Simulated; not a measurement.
# RbLi: a trial structure relaxed, part 2 of 2

Aim: relax RbLi from this start, NaTl (B32) type (Fd-3m, No. 227), and see where it ends.

DFT PBE, scalar-relativistic, plane waves, PAW. Earlier steps stand in the parts before.

**4. Relaxing cell and atoms**

input.yaml reads:

```yaml
crystal:
  lattice:
    - [0.0, 4.5898479093, 4.5898479093]
    - [4.5898479093, 0.0, 4.5898479093]
    - [4.5898479093, 4.5898479093, 0.0]
  atoms:
    - { symbol: Rb, position: [0.0, 0.0, 0.0] }
    - { symbol: Rb, position: [0.25, 0.25, 0.25] }
    - { symbol: Li, position: [0.5, 0.5, 0.5] }
    - { symbol: Li, position: [0.75, 0.75, 0.75] }
basis:
  ecutwfc: 420
kpoints:
  mp_grid: { grid: [10, 10, 10] }
hamiltonian:
  xc: pbe
scf:
  occupations: { method: gaussian, width: 0.1 }
output:
  forces: true
  stress: true
  eigenvalues: true
relax:
  adjacent_minimum: "off"
  f_tol: 0.01
  max_steps: 80
  cell: { stress_tol: 0.05 }
```

On the command line:

```bash
$ dft run input.yaml --threads 1 --pin off --max-ram 2560MiB --backend cpu --events-out ev --progress --plain --runs-dir out
```

What it wrote:

```text
Warning: RAYON_NUM_THREADS=1 ignored (pool sized by the plan → 1); use --threads N
Engine: dft, x86_64-unknown-linux-gnu
Pseudopotentials: kind: paw
Pseudopotential: Rb, paw, valence charge 9, recommended cutoff 420 eV (normal), Rb.paw
Pseudopotential: Li, paw, valence charge 3, recommended cutoff 420 eV (normal), Li.paw
Functional definition: PBE
  parameter kappa = 0.804
  parameter beta = 0.06672455060314922
  exchange = pbe_x(kappa = kappa, mu = beta*pi^2/3)
  correlation = pbe_c(beta = beta)
Crystal: 4 atoms, lattice volume = 193.386 Å³
Basis set: ecut = 420 eV, 3767 PW (Γ), exchange–correlation on 90×90×90 points (8 copies of the dense FFT grid, shifted against one another)
Bands: 16, of which v1, the nominal top of the filled ones, is band 12 counted from 1 (11 counted from 0)
Symmetry: 48 space group operations
Space group: Fd-3m (ITA 227), of the structure as read, at distance tolerance 5.8e-5 Å
k-points: 47 of 1000
Non-local potential: Rb, projectors of the file, l = 0: 3, l = 1: 2, l = 2: 2
Non-local potential: Li, projectors of the file, l = 0: 3, l = 1: 2, l = 2: 1
PAW form: soft (Blöchl's): semilocal exchange-correlation on the pseudo side does not see the compensation charge
PAW one-centre angular grid: Rb, 110 points (default); XC on 64 Gauss nodes
PAW one-centre angular grid: Li, 110 points (default); XC on 64 Gauss nodes
Initial density: superposition of atomic densities (neutral atoms: chi_scale 0, normalization atom), corrected by the library's trained network
Initial wavefunctions: pseudopotential atomic-orbital guess
Functional: x = pbe(κ = 0.804, μ = 0.2195149727645171), c = pbe(β = 0.06672455060314922)
SCF iter   1: F=—  HF=-6943.251168 eV  |F-HF|=—  |Δ(HF+E_count)|=         —  Δρ=7.59e-4  dr2=4.15e-3  ethr=1.77e-3  ⟨swp⟩=6.2  Hψ=4248  notcnv=0
preconditioner: auto → Kerker (q_TF=auto, 1.927 Å⁻¹)  [metal: Δε(μ)=0.031 eV  Ē_g=2.244 eV  σ=0.100 eV  W_gap=0.17  n_scr=14 (ndim 8)  ℏωp=5.3 eV  f_vac=0.000  D(μ)=3.27/eV (n_scr^D=14)]
SCF iter   2: F=—  HF=-6943.250953 eV  |F-HF|=—  |Δ(HF+E_count)|=   2.15e-4  Δρ=5.59e-4  dr2=2.75e-3  ethr=1.73e-5  ⟨swp⟩=2.0  Hψ=1466  notcnv=0  defer=1
SCF iter   3: F=—  HF=-6943.250613 eV  |F-HF|=—  |Δ(HF+E_count)|=   3.40e-4  Δρ=2.86e-4  dr2=7.55e-4  ethr=1.14e-5  ⟨swp⟩=1.2  Hψ=755  notcnv=0  defer=1
SCF iter   4: F=—  HF=-6943.250289 eV  |F-HF|=—  |Δ(HF+E_count)|=   3.24e-4  Δρ=2.10e-4  dr2=3.68e-5  ethr=3.15e-6  ⟨swp⟩=2.0  Hψ=840  notcnv=0  defer=1
SCF iter   5: F=—  HF=-6943.250379 eV  |F-HF|=—  |Δ(HF+E_count)|=   8.99e-5  Δρ=2.62e-5  dr2=9.55e-7  ethr=1.54e-7  ⟨swp⟩=3.0  Hψ=1131  notcnv=0  defer=1
SCF iter   6: F=—  HF=-6943.250380 eV  |F-HF|=—  |Δ(HF+E_count)|=   8.35e-7  Δρ=1.21e-5  dr2=1.36e-7  ethr=3.98e-9  ⟨swp⟩=3.0  Hψ=1235  notcnv=0  defer=1
SCF iter   7: F=-6943.250380 eV  HF=-6943.250380 eV  |F-HF|=3.06e-9  |Δ(HF+E_count)|=   1.58e-7  Δρ=1.24e-6  dr2=2.95e-9  ethr=4.17e-10  ⟨swp⟩=6.7  Hψ=3483  notcnv=0
SCF 1 converged in 7 iterations: F = -6943.250380 eV  dr2 = 2.95e-9
relax step   1: F+E_penalty+E_count = -6943.25038032 eV  Δ(F+E_penalty+E_count) = +0.000e0 eV  max|allowed force component| = 4.770e-18 eV/Å  Δτ_max = 0.0000 Å  P = +0.183 GPa  Ω = 193.386 Å³  (7 SCF iters, dr2 threshold 1.00e-7 eV, accepted)
Crystal: 4 atoms, lattice volume = 195.182 Å³
Basis set: ecut = 420 eV, 3839 PW (Γ), exchange–correlation on 90×90×90 points (8 copies of the dense FFT grid, shifted against one another)
Initial density: handed on by an earlier stage of this run
Initial wavefunctions: those handed on with the density
iter 1 solved again at ethr=2.59e-7 eV; its pass at ethr=3.10e-3 eV (dr2=6.21e-5 eV) is discarded
SCF iter   1: F=—  HF=-6943.252162 eV  |F-HF|=—  |Δ(HF+E_count)|=         —  Δρ=8.25e-5  dr2=6.48e-5  ethr=2.59e-7  ⟨swp⟩=3.1  Hψ=5365  notcnv=0
preconditioner: auto → Kerker (q_TF=auto, 1.924 Å⁻¹)  [metal: Δε(μ)=0.030 eV  Ē_g=2.229 eV  σ=0.100 eV  W_gap=0.17  n_scr=14 (ndim 8)  ℏωp=5.3 eV  f_vac=0.000  D(μ)=3.23/eV (n_scr^D=14)]
SCF iter   2: F=—  HF=-6943.252153 eV  |F-HF|=—  |Δ(HF+E_count)|=   8.32e-6  Δρ=5.97e-5  dr2=4.00e-5  ethr=2.59e-7  ⟨swp⟩=1.0  Hψ=752  notcnv=0
SCF iter   3: F=—  HF=-6943.252140 eV  |F-HF|=—  |Δ(HF+E_count)|=   1.31e-5  Δρ=2.45e-5  dr2=6.64e-6  ethr=1.66e-7  ⟨swp⟩=2.0  Hψ=845  notcnv=0
SCF iter   4: F=-6943.252137 eV  HF=-6943.252137 eV  |F-HF|=1.66e-8  |Δ(HF+E_count)|=   2.75e-6  Δρ=3.56e-6  dr2=2.90e-8  ethr=3.50e-10  ⟨swp⟩=5.6  Hψ=4265  notcnv=0
SCF 2 converged in 4 iterations: F = -6943.252137 eV  dr2 = 2.90e-8
relax step   2: F+E_penalty+E_count = -6943.25213747 eV  Δ(F+E_penalty+E_count) = -1.757e-3 eV  max|allowed force component| = 2.197e-17 eV/Å  Δτ_max = 0.0000 Å  P = +0.132 GPa  Ω = 195.182 Å³  energy of the carried Pulay correction = -4.665e-6 eV  (4 SCF iters, dr2 threshold 8.39e-8 eV, accepted)
Crystal: 4 atoms, lattice volume = 199.905 Å³
iter 1 solved again at ethr=1.75e-6 eV; its pass at ethr=3.10e-3 eV (dr2=4.20e-4 eV) is discarded
SCF iter   1: F=—  HF=-6943.254209 eV  |F-HF|=—  |Δ(HF+E_count)|=         —  Δρ=2.07e-4  dr2=4.26e-4  ethr=1.75e-6  ⟨swp⟩=2.5  Hψ=5271  notcnv=0
preconditioner: auto → Kerker (q_TF=auto, 1.916 Å⁻¹)  [metal: Δε(μ)=0.011 eV  Ē_g=2.203 eV  σ=0.100 eV  W_gap=0.06  n_scr=26 (ndim 8)  ℏωp=5.3 eV  f_vac=0.000  D(μ)=3.20/eV (n_scr^D=14)]
SCF iter   2: F=—  HF=-6943.254148 eV  |F-HF|=—  |Δ(HF+E_count)|=   6.04e-5  Δρ=1.50e-4  dr2=2.65e-4  ethr=1.75e-6  ⟨swp⟩=1.0  Hψ=752  notcnv=0
SCF iter   3: F=—  HF=-6943.254064 eV  |F-HF|=—  |Δ(HF+E_count)|=   8.43e-5  Δρ=6.11e-5  dr2=4.41e-5  ethr=1.10e-6  ⟨swp⟩=2.0  Hψ=844  notcnv=0
SCF iter   4: F=—  HF=-6943.254051 eV  |F-HF|=—  |Δ(HF+E_count)|=   1.34e-5  Δρ=9.45e-6  dr2=2.46e-7  ethr=1.84e-7  ⟨swp⟩=2.1  Hψ=865  notcnv=0
SCF iter   5: F=—  HF=-6943.254102 eV  |F-HF|=—  |Δ(HF+E_count)|=   5.10e-5  Δρ=2.98e-6  dr2=2.13e-8  ethr=1.80e-10  ⟨swp⟩=8.2  Hψ=4343  notcnv=0
SCF iter   6: F=-6943.254102 eV  HF=-6943.254102 eV  |F-HF|=4.70e-10  |Δ(HF+E_count)|=   1.61e-8  Δρ=7.07e-7  dr2=1.13e-9  ethr=8.87e-11  ⟨swp⟩=3.0  Hψ=2989  notcnv=0
SCF 3 converged in 6 iterations: F = -6943.254102 eV  dr2 = 1.13e-9
relax step   3: F+E_penalty+E_count = -6943.25410164 eV  Δ(F+E_penalty+E_count) = -1.964e-3 eV  max|allowed force component| = 1.243e-17 eV/Å  Δτ_max = 0.0000 Å  P = +0.005 GPa  Ω = 199.905 Å³  energy of the carried Pulay correction = -1.673e-5 eV  (6 SCF iters, dr2 threshold 4.32e-8 eV, accepted)
Initial wavefunctions: pseudopotential atomic-orbital guess (no wavefunctions were taken with the density)
iter 1 solved again at ethr=1.11e-7 eV; its pass at ethr=3.10e-3 eV (dr2=2.66e-5 eV) is discarded
SCF iter   1: F=—  HF=-6943.254027 eV  |F-HF|=—  |Δ(HF+E_count)|=         —  Δρ=3.02e-5  dr2=4.51e-8  ethr=1.11e-7  ⟨swp⟩=4.2  Hψ=7075  notcnv=0
preconditioner: auto → Kerker (q_TF=auto, 1.916 Å⁻¹)  [metal: Δε(μ)=0.008 eV  Ē_g=2.205 eV  σ=0.100 eV  W_gap=0.05  n_scr=26 (ndim 8)  ℏωp=5.3 eV  f_vac=0.000  D(μ)=3.21/eV (n_scr^D=14)]
SCF iter   2: F=—  HF=-6943.254108 eV  |F-HF|=—  |Δ(HF+E_count)|=   8.15e-5  Δρ=1.52e-5  dr2=1.17e-8  ethr=1.88e-10  ⟨swp⟩=2.3  Hψ=1397  notcnv=0
SCF iter   3: F=—  HF=-6943.254118 eV  |F-HF|=—  |Δ(HF+E_count)|=   9.89e-6  Δρ=3.66e-7  dr2=1.71e-10  ethr=4.88e-11  ⟨swp⟩=2.0  Hψ=1323  notcnv=0
SCF iter   4: F=—  HF=-6943.254118 eV  |F-HF|=—  |Δ(HF+E_count)|=  5.91e-11  Δρ=2.07e-7  dr2=7.94e-11  ethr=1.00e-12  ⟨swp⟩=5.9  Hψ=3109  notcnv=0
SCF iter   5: F=-6943.254118 eV  HF=-6943.254118 eV  |F-HF|=1.27e-11  |Δ(HF+E_count)|=  7.46e-11  Δρ=4.68e-8  dr2=7.90e-12  ethr=1.00e-12  ⟨swp⟩=4.1  Hψ=2544  notcnv=0
SCF 4 converged in 5 iterations: F = -6943.254118 eV  dr2 = 7.90e-12
relax step   4: F+E_penalty+E_count = -6943.25411805 eV  Δ(F+E_penalty+E_count) = -1.642e-5 eV  max|allowed force component| = 1.142e-17 eV/Å  Δτ_max = 0.0000 Å  P = +0.005 GPa  Ω = 199.905 Å³  stress off target by 4.85e-3 GPa  SCF on the basis re-selected at this cell (its energy is not comparable with the rows above)  (5 SCF iters)
basis re-selected at this cell: Δ(F+E_penalty+E_count) = -1.642e-5 eV, ΔP = +0.000 GPa vs the last step (what re-selecting the basis moved, of the pressure what is left beyond the Pulay correction that the steps carried, after the strain that the cell walked since its last selection, with what the two solves' SCF thresholds leave and, on support functions, any second-order correction that the steps lacked; it is no measure of the basis error at this ecutwfc). This SCF's stress stands 4.85e-3 GPa from its target on what of the cell is left free (relax.cell.stress_tol is 5.00e-2 GPa) and its largest allowed force component is 1.14e-17 eV/Å (relax.f_tol is 1.00e-2 eV/Å): within both
SCF converged after 5 iterations
Free energy (F): -6943.254118 eV
Harris-Foulkes:  -6943.254118 eV  (|F-HF|=1.27e-11)
Internal energy: -6943.238078 eV  (E = F + TS)
E sigma→0 (E₀):  -6943.246098 eV
Entropy (-TS):   -0.016040 eV (-4.010 meV/atom)
Fermi energy:    2.118774 eV
--- Per-component energies (eV) ---
  E_band       = -411.165767
  E_kinetic    = 423.318032
  E_local      = -1640.248099  (includes V_loc(G=0)·N_el)
  E_nonlocal   = 280.404593
  E_hartree    = 460.105321
  E_xc         = -278.243987
  E_vxc        = -295.735136  (∫ρ·V_xc dr)
  E_paw        = -5277.960774  (= ΣΔE_a)
  E_vpaw       = -99.115802  (= ΣTr[D̂ρ^β])
  E_aug_tail   = 0.000016  (compensation charges beyond the density's cutoff)
  E_ewald      = -910.613181
  E_smearing   = -0.016040  (= −TS)
  E_closure    = 0.000000  (closes the sum)
  Σ components = -6943.254118   (vs F -6943.254118, Δ=0.00e0)
--- Forces (eV/Å), atoms counted from 1 ---
  atom   1  Rb     0.00000000     0.00000000    -0.00000000
  atom   2  Rb    -0.00000000    -0.00000000    -0.00000000
  atom   3  Li    -0.00000000    -0.00000000     0.00000000
  atom   4  Li     0.00000000     0.00000000    -0.00000000
  max |Σ_I F_I| component: 6.36e-18 eV/Å
--- Stress (GPa, compression-positive) ---
        0.004852       0.000000       0.000000
        0.000000       0.004852       0.000000
        0.000000       0.000000       0.004852
  P = ⅓ Tr σ = 0.0049 GPa (0.049 kbar)
--- Band table (eV; the first three rows and the last of 47) ---
  k-point 0: bands = ["-45.5447", "-45.5444", "-26.5520", "-26.5022", "-10.7328", "-10.7328", "-10.7328", "-10.5384", "-10.5384", "-10.5384", "-0.3877", "3.5495", "3.5495", "3.5495", "3.9731", "3.9731"]
  k-point 1: bands = ["-45.5447", "-45.5444", "-26.5511", "-26.5031", "-10.7354", "-10.7354", "-10.7332", "-10.5389", "-10.5358", "-10.5358", "-0.3277", "3.2202", "3.4190", "3.4190", "4.0563", "4.0563"]
  k-point 2: bands = ["-45.5447", "-45.5444", "-26.5485", "-26.5057", "-10.7419", "-10.7419", "-10.7346", "-10.5400", "-10.5293", "-10.5293", "-0.1511", "2.6516", "3.2100", "3.2100", "4.1072", "4.1941"]
  k-point 46: bands = ["-45.5445", "-45.5445", "-26.5271", "-26.5271", "-10.7837", "-10.7837", "-10.6397", "-10.6397", "-10.4900", "-10.4900", "1.4566", "1.4566", "2.1146", "2.1146", "4.0617", "4.0617"]
--- Relaxed structure (3 steps of the walk, 3 accepted, 1 SCFs on fresh bases) ---
  F+E_penalty+E_count = -6943.25411805 eV   max|allowed force component| = 1.142e-17 eV/Å   (the final SCF, on the basis selected at the relaxed cell)
  cell:  # Å, volume = 199.9049 Å³
    - [-4.076297626316472e-34, 4.64085302620996, 4.64085302620996]
    - [4.64085302620996, -2.5476860164477946e-34, 4.64085302620996]
    - [4.64085302620996, 4.64085302620996, 5.095372032895589e-35]
  atoms:
    - { symbol: Rb, position: [5.43057115890304e-34, -5.8802275866687435e-34, -2.599320115547182e-34] }
    - { symbol: Rb, position: [0.24999999999999997, 0.24999999999999997, 0.24999999999999997] }
    - { symbol: Li, position: [0.49999999999999994, 0.49999999999999994, 0.49999999999999994] }
    - { symbol: Li, position: [0.7499999999999999, 0.7499999999999999, 0.7499999999999999] }
```

Wall time 17 s (1 thread of Intel Xeon 6975P-C (Granite Rapids), shared host); peak memory 0.51 GiB.

The steps of the relaxation:

| step | energy from step 1 (eV/cell) | largest force component (eV/Å) | pressure (GPa) | volume (Å³) |
| --- | --- | --- | --- | --- |
| 1 | 0.0000 | 0.0000 | 0.18 | 193.39 |
| 2 | -0.0018 | 0.0000 | 0.13 | 195.18 |
| 3 | -0.0037 | 0.0000 | 0.00 | 199.90 |
| 4 | -0.0037 | 0.0000 | 0.00 | 199.90 |

Step 1 is the start. Step 4 repeats the geometry before it on a plane-wave basis chosen anew for that cell, so its energy need not be comparable with the rows above.

Lengths and angles in the start's conventional setting:

|  | before | after | change |
| --- | --- | --- | --- |
| a (Å) | 9.180 | 9.282 | +1.1 % |
| b (Å) | 9.180 | 9.282 | +1.1 % |
| c (Å) | 9.180 | 9.282 | +1.1 % |
| volume (Å³/atom) | 48.35 | 49.98 | +3.4 % |
| shortest distance (Å) | 3.975 | 4.019 | +1.1 % |
| space group (0.01 Å) | Fd-3m | Fd-3m | same |

Forces and stress were held to the start's 48 operations: a distortion of lower symmetry was not tested.

**5. Changed: dispersion d3bjatm**

input.yaml, as its differences from that of step 4:

```diff
@@ -16,2 +16,3 @@
   xc: pbe
+  dispersion: d3bjatm
 scf:
@@ -20,4 +21,4 @@
   forces: true
+  eigenvalues: true
   stress: true
-  eigenvalues: true
 relax:
```

On the command line:

```bash
$ dft run input.yaml --threads 1 --pin off --max-ram 2560MiB --backend cpu --events-out ev --progress --plain --runs-dir out
```

What it wrote, cut to the lines that bear on the results:

```text
Warning: RAYON_NUM_THREADS=1 ignored (pool sized by the plan → 1); use --threads N
[...]
[... 4 set-up lines as earlier in the session ...]
[...]
Crystal: 4 atoms, lattice volume = 193.386 Å³
Basis set: ecut = 420 eV, 3767 PW (Γ), exchange–correlation on 90×90×90 points (8 copies of the dense FFT grid, shifted against one another)
Bands: 16, of which v1, the nominal top of the filled ones, is band 12 counted from 1 (11 counted from 0)
[... 2 set-up lines as earlier in the session ...]
k-points: 47 of 1000
[...]
SCF iter   1: F=—  HF=-6943.751917 eV  |F-HF|=—  |Δ(HF+E_count)|=         —  Δρ=7.59e-4  dr2=4.15e-3  ethr=1.77e-3  ⟨swp⟩=6.2  Hψ=4248  notcnv=0
[...]
  k-point 0: bands = ["-45.0616", "-45.0612", "-26.1854", "-26.1183", "-10.3871", "-10.3871", "-10.3871", "-10.1498", "-10.1498", "-10.1498", "-0.1367", "3.9082", "3.9082", "3.9082", "4.3895", "4.3895"]
[...]
--- Relaxed structure (3 steps of the walk, 3 accepted, 1 SCFs on fresh bases) ---
  F+E_penalty+E_count = -6943.75700563 eV   max|allowed force component| = 3.166e-17 eV/Å   (the final SCF, on the basis selected at the relaxed cell)
  cell:  # Å, volume = 185.0622 Å³
    - [1.2738430082238977e-34, 4.523027423391537, 4.523027423391537]
    - [4.523027423391537, -1.4012273090462873e-33, 4.523027423391537]
    - [4.523027423391537, 4.523027423391537, -5.095372032895589e-34]
  atoms:
    - { symbol: Rb, position: [-1.25226310138395e-34, 5.933497941112433e-35, -1.1593814577385437e-34] }
    - { symbol: Rb, position: [0.24999999999999997, 0.24999999999999997, 0.24999999999999997] }
    - { symbol: Li, position: [0.49999999999999994, 0.49999999999999994, 0.49999999999999994] }
    - { symbol: Li, position: [0.7499999999999999, 0.7499999999999999, 0.7499999999999999] }
```

Wall time 16 s (1 thread of Intel Xeon 6975P-C (Granite Rapids), shared host); peak memory 0.51 GiB.

| run | ending | energy change | pressure (GPa) | gap (eV) | force (eV/Å) | cycles | time |
| --- | --- | --- | --- | --- | --- | --- | --- |
| step 4 | converged | 0 | 0.0 | 0.00 | 0.00 | - | 17 s |
| variant | converged | -125.7 meV/atom (offset of the dispersion model) | 0.0 | 0.00 | 0.00 | - | 16 s |

Changing the dispersion term moves the energy by -125.7 meV/atom, and the final volume goes from 199.90 to 185.06 Å³. The dispersion term adds attraction between atoms.

**6. Results**

The summary covers parts 1 to 2. Changes of volume or cell count from the first structure of part 1.

Formation energies count from the elements, computed with the same settings in runs not shown here.

| quantity | value |
| --- | --- |
| cell (conventional) | a = 9.282 Å, b = 9.282 Å, c = 9.282 Å, α = 90.00°, β = 90.00°, γ = 90.00° |
| space group | Fd-3m (No. 227) |
| volume | 49.98 Å³/atom |
| gap on the mesh | none (metal) |
| formation energy from the elements | +0.206 eV/atom |

What this shows: The space group stayed Fd-3m, and from the first guess the volume went from 28.57 to 49.98 Å³/atom. The formation energy of +0.21 eV/atom is positive, so the elements lie lower than this structure; another structure of the compound can lie lower.
